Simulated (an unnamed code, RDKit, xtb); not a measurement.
# C4H11BO: which of the isomers drawn lies lowest?, part 2 of 2

A sample of isomers of C4H11BO is drawn. Aim: find which of them has the lowest free energy at 298.15 K, then its properties. The sample is small against all isomers, and the most stable one of this formula need not be in it.

xtb, the unnamed code and PySCF; isolated molecules.

### 10 c612c at MP2/def2-TZVPP

File input.yaml:

```yaml
crystal:
  periodic: [false, false, false]
  atoms:
    - {symbol: C, position_ang: [0.549638, 0.420103, 1.762387]}
    - {symbol: C, position_ang: [-0.646082, 0.852548, 0.892885]}
    - {symbol: C, position_ang: [-0.363479, 0.285484, -0.485904]}
    - {symbol: C, position_ang: [0.665740, -1.770195, -1.305488]}
    - {symbol: B, position_ang: [0.888296, -1.097162, 1.310720]}
    - {symbol: O, position_ang: [0.103422, -1.054433, -0.215258]}
    - {symbol: H, position_ang: [0.299762, -1.997030, 1.885345]}
    - {symbol: H, position_ang: [2.047628, -1.352622, 1.021260]}
    - {symbol: H, position_ang: [0.300869, 0.502492, 2.832194]}
    - {symbol: H, position_ang: [1.397132, 1.103328, 1.577235]}
    - {symbol: H, position_ang: [-1.583617, 0.412797, 1.272327]}
    - {symbol: H, position_ang: [-0.794797, 1.943619, 0.831820]}
    - {symbol: H, position_ang: [-1.240228, 0.220059, -1.150518]}
    - {symbol: H, position_ang: [0.441983, 0.840786, -1.001052]}
    - {symbol: H, position_ang: [1.599036, -1.290079, -1.644923]}
    - {symbol: H, position_ang: [-0.062037, -1.810846, -2.130844]}
    - {symbol: H, position_ang: [0.882797, -2.784163, -0.949354]}
basis:
  gaussian:
    orbitals: def2-TZVPP
correlation:
  method: mp2
  frozen_orbitals: {C: 1, H: 0, O: 1, B: 1}
```

The run is started by

```bash
dft run input.yaml --threads 2 --pin off --max-ram 5220MiB --events-out events.jsonl --progress --plain --runs-dir runs
```

Log:

```text
Warning: RAYON_NUM_THREADS=2 ignored (pool sized by the plan → 2); use --threads N
Functional definition: HF
  name "HF"
  exchange = exact_x
  correlation = 0
1992 factors; integrals over basis functions are off by at most 1.1e-3 eV
mean field evaluation 1: about -7002.0655 eV, gradient 3.9e1 eV
mean field evaluation 2: about -7002.3915 eV, gradient 3.9e1 eV
mean field evaluation 4: about -7006.6620 eV, gradient 5.4e0 eV
mean field evaluation 8: about -7006.7429 eV, gradient 3.3e-1 eV
mean field -7006.74326304 eV, -257.4930655754 hartree, gradient 1.5e-6 eV, S^2 0.000000; 0 other end points of the search recorded, 0 dependent functions left out
6 core orbitals not correlated: weight in the atoms' cores, before any rotation towards them, 1.000 or more for the frozen orbitals, at most 0.000 for the correlated occupied ones
reference -7006.74326304 eV, -257.4930655754 hartree; 18, 18 occupied and 316, 316 virtual orbitals, 1992 factors
second order -28.64633680 eV of doubles, -0.00000000 eV of singles
Total energy: -7035.38959983 eV, -258.5457990355 hartree
```

Wall time 16 s (2 threads of Intel Xeon Platinum 8259CL at 2.50GHz (Skylake/Cascade Lake), shared host); peak memory 1.2 GiB.

### 11 c788a at CCSD(T)/def2-SVP

File input.yaml:

```yaml
basis:
  gaussian:
    orbitals: def2-SVP
crystal:
  periodic: [false, false, false]
  atoms:
    - symbol: C
      position_ang: [0.044809, -0.683465, 1.123111]
    - symbol: C
      position_ang: [1.086254, 0.359240, 0.735044]
    - symbol: C
      position_ang: [2.414771, 0.402943, 1.454246]
    - symbol: C
      position_ang: [1.493566, 0.797426, -1.697189]
    - symbol: B
      position_ang: [-0.196705, -1.012153, -0.454274]
    - symbol: O
      position_ang: [1.266262, -0.136755, -0.655583]
    - symbol: H
      position_ang: [-1.037305, -0.333948, -1.023134]
    - symbol: H
      position_ang: [-0.026585, -2.128473, -0.897784]
    - symbol: H
      position_ang: [0.492730, -1.503297, 1.705880]
    - symbol: H
      position_ang: [-0.801458, -0.265184, 1.685379]
    - symbol: H
      position_ang: [0.643217, 1.367290, 0.653179]
    - symbol: H
      position_ang: [2.256574, 0.744677, 2.489283]
    - symbol: H
      position_ang: [2.866362, -0.599981, 1.485775]
    - symbol: H
      position_ang: [3.124162, 1.096329, 0.973510]
    - symbol: H
      position_ang: [1.544916, 0.231106, -2.636557]
    - symbol: H
      position_ang: [0.668477, 1.527747, -1.753863]
    - symbol: H
      position_ang: [2.449508, 1.317321, -1.528986]
correlation:
  method: ccsd_t
  frozen_orbitals: {C: 1, H: 0, O: 1, B: 1}
```

The run is started by

```bash
dft run input.yaml --threads 2 --pin off --max-ram 5220MiB --events-out events.jsonl --progress --plain --runs-dir runs
```

Log, cut to the lines that bear on the results:

```text
Warning: RAYON_NUM_THREADS=2 ignored (pool sized by the plan → 2); use --threads N
Functional definition: HF
  name "HF"
[...]
1429 factors; integrals over basis functions are off by at most 1.5e-3 eV
[...]
mean field -6998.72529013 eV, -257.1984105061 hartree, gradient 2.1e-6 eV, S^2 0.000000; 0 other end points of the search recorded, 0 dependent functions left out
6 core orbitals not correlated: weight in the atoms' cores, before any rotation towards them, 1.000 or more for the frozen orbitals, at most 0.000 for the correlated occupied ones
reference -6998.72529013 eV, -257.1984105061 hartree; 18, 18 occupied and 115, 115 virtual orbitals, 1429 factors
second order -23.25547531 eV of doubles, -0.00000000 eV of singles
cycle   1  -24.45449330 eV  change    -1.2e0 eV  update   1.0e-1
[...]
cycle   9  -25.24405757 eV  change   -1.2e-6 eV  update   1.6e-5
perturbative correction -0.75031645 eV, -0.0275736209 hartree
Total energy: -7024.71966416 eV, -258.1536861318 hartree
```

It took 32 s on 2 threads of Intel Xeon Platinum 8259CL at 2.50GHz (Skylake/Cascade Lake), shared host; peak memory 1.2 GiB.

### 12 The ranking

Energies in kcal/mol from c612c; G adds the thermal terms to the CCSD(T)/def2-SVP + MP2/def2-TZVPP - MP2/def2-SVP energy.

```csv
label,SMILES,spin,B3LYP-D3(BJ)/def2-SVP,HF/def2-SVP,MP2/def2-SVP,CCSD(T)/def2-SVP + MP2/def2-TZVPP - MP2/def2-SVP,G,share at equilibrium,T1
c612c,C[O+]1[BH2-]CCC1,singlet,0.0,0.0,0.0,0.0,0.0,99.9 %,0.009
c788a,C[C@@H]1C[BH2-][O+]1C,singlet,5.0,5.8,5.1,5.1,3.9,0.1 %,0.010
c173c,C[C@@H]1[BH2-][O+](C)C1,singlet,10.2,10.3,10.4,10.0,8.9,< 0.1 %,0.010
c612a,BCCCOC,singlet,13.1,6.8,16.0,14.2,10.1,< 0.1 %,0.009
c592b,BC(C)(C)OC,singlet,15.5,12.2,17.4,14.7,10.8,< 0.1 %,0.010
c617a,B[C@@H](CC)OC,singlet,15.7,10.5,18.6,16.4,12.5,< 0.1 %,0.009
```

Lowest found: c612c, `C[O+]1[BH2-]CCC1`, a singlet. Some bond lengths: C1–C2 1.540 Å, C2–C3 1.517 Å, C1–B5 1.619 Å, C3–O6 1.445 Å, C4–O6 1.420 Å, B5–O6 1.717 Å, B5–H7 1.219 Å, B5–H8 1.222 Å, C1–H9 1.101 Å, C1–H10 1.104 Å, C2–H11 1.103 Å, C2–H12 1.103 Å, C3–H13 1.102 Å, C3–H14 1.106 Å, C4–H15 1.103 Å, C4–H16 1.101 Å. Some angles: C1–C2–C3 105.3°, C2–C1–B5 105.5°, C2–C3–O6 103.7°, C1–B5–O6 97.4°, C3–O6–C4 116.8°, C3–O6–B5 109.7°, C4–O6–B5 119.3°, C1–C2–H11 110.7°, C1–C2–H12 114.4°, C3–C2–H11 108.8°.

```xyz
17

C     0.5496    0.4201    1.7624
C    -0.6461    0.8525    0.8929
C    -0.3635    0.2855   -0.4859
C     0.6657   -1.7702   -1.3055
B     0.8883   -1.0972    1.3107
O     0.1034   -1.0544   -0.2153
H     0.2998   -1.9970    1.8853
H     2.0476   -1.3526    1.0213
H     0.3009    0.5025    2.8322
H     1.3971    1.1033    1.5772
H    -1.5836    0.4128    1.2723
H    -0.7948    1.9436    0.8318
H    -1.2402    0.2201   -1.1505
H     0.4420    0.8408   -1.0011
H     1.5990   -1.2901   -1.6449
H    -0.0620   -1.8108   -2.1308
H     0.8828   -2.7842   -0.9494
```

### 13 Summary of results

This closing draws on all 2 parts.

| quantity | value |
| --- | --- |
| lowest structure found | C[O+]1[BH2-]CCC1, singlet |
| next finalist | C[C@@H]1C[BH2-][O+]1C, singlet, 3.9 kcal/mol higher in G |
| share at equilibrium, among the finalists | 99.9 % |
| funnel | 16 starts, 15 minima at GFN2-xTB, 13 screening runs, 6 relaxed, 6 ranked |

The search ends on `C[O+]1[BH2-]CCC1`. Among the finalists first place is clear (3.9 kcal/mol); structures outside the list aren't covered. B3LYP-D3(BJ)/def2-SVP, HF/def2-SVP and MP2/def2-SVP already put its bonding pattern lowest among the structures in one piece. 4 minima inside the window were never screened. Lowest found is not proven lowest: the search is finite, and each finalist counts with one conformer. Only 5 drawn patterns were tried, so whole families of isomers are missing, and the result ranks this sample alone.
